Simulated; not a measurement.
C4H6S, SMILES CCC=C=S, energies of removing a hydrogen

With the program, Python API.

The cells in order, each with its output:

In [1]:
```python
from dataclasses import dataclass

import dft as az
```

In [2]:
```python
@dataclass
class Options:
    basis: str = "def2-SVP"
    functional: str = "pbe0"
```

In [3]:
```python
opts = Options()
```

In [4]:
```python
def total_energy(molecule, charge=0, unpaired=0):
    calc = (
        molecule.calculation()
        .basis(gaussian=opts.basis)
        .functional(opts.functional)
    )
    if charge:
        calc = calc.charge(charge)
    if unpaired:
        calc = calc.spin("collinear", total=unpaired)
    return calc.run(threads=1).report["free_energy_ev"]
```

In [5]:
```python
def without(molecule, index):
    rest = az.Crystal.molecule()
    for i, site in enumerate(molecule.cartesian_sites):
        if i != index:
            rest = rest.atom(site.symbol, site.position_ang)
    return rest
```

In [6]:
```python
geometry_ang = [
    ("C", [-1.4332, 0.0657, -0.3136]),
    ("C", [-0.2542, 0.089, 0.6463]),
    ("C", [0.964, -0.5318, 0.0343]),
    ("C", [2.0405, 0.1183, -0.2968]),
    ("S", [3.527, 1.016, -0.7562]),
    ("H", [-1.2139, 0.6341, -1.2239]),
    ("H", [-1.6879, -0.9591, -0.6046]),
    ("H", [-2.3143, 0.5112, 0.1592]),
    ("H", [-0.5141, -0.4652, 1.5554]),
    ("H", [-0.0519, 1.1233, 0.9491]),
    ("H", [0.938, -1.6016, -0.1492]),
]
c4h6s = az.Crystal.molecule()
for symbol, xyz in geometry_ang:
    c4h6s = c4h6s.atom(symbol, xyz)
```

In [7]:
```python
whole = total_energy(c4h6s, 0)
hydrogen = total_energy(az.Crystal.molecule().atom("H", (0, 0, 0)), 0, 1)
print(f"E(molecule) = {whole:.5f} eV, E(H) = {hydrogen:.5f} eV")
for index in [7, 9, 10]:
    radical = total_energy(without(c4h6s, index), 0, 1)
    print(f"H{index}: homolysis {(radical + hydrogen - whole):.3f} eV")
    anion = total_energy(without(c4h6s, index), -1)
    print(f"H{index}: loss of a proton {(anion - whole):.3f} eV")
```
```text
E(molecule) = -15063.63873 eV, E(H) = -13.61361 eV
H7: homolysis 4.852 eV
H7: loss of a proton 17.717 eV
H9: homolysis 4.782 eV
H9: loss of a proton 17.893 eV
H10: homolysis 4.179 eV
H10: loss of a proton 15.537 eV
```

Reading the output:
- Total energies depend on the basis set; only differences at equal settings carry meaning.
- The geometry is a force-field or estimated start, not a minimum of this method, and the basis set is short of its limit. All parts are taken at fixed geometry, without zero-point energy.
- Anions want diffuse functions, which this basis lacks.
- Timing: 36 s on 1 thread of Arm Neoverse V2, with other jobs on the host, peak memory 0.32 GiB.
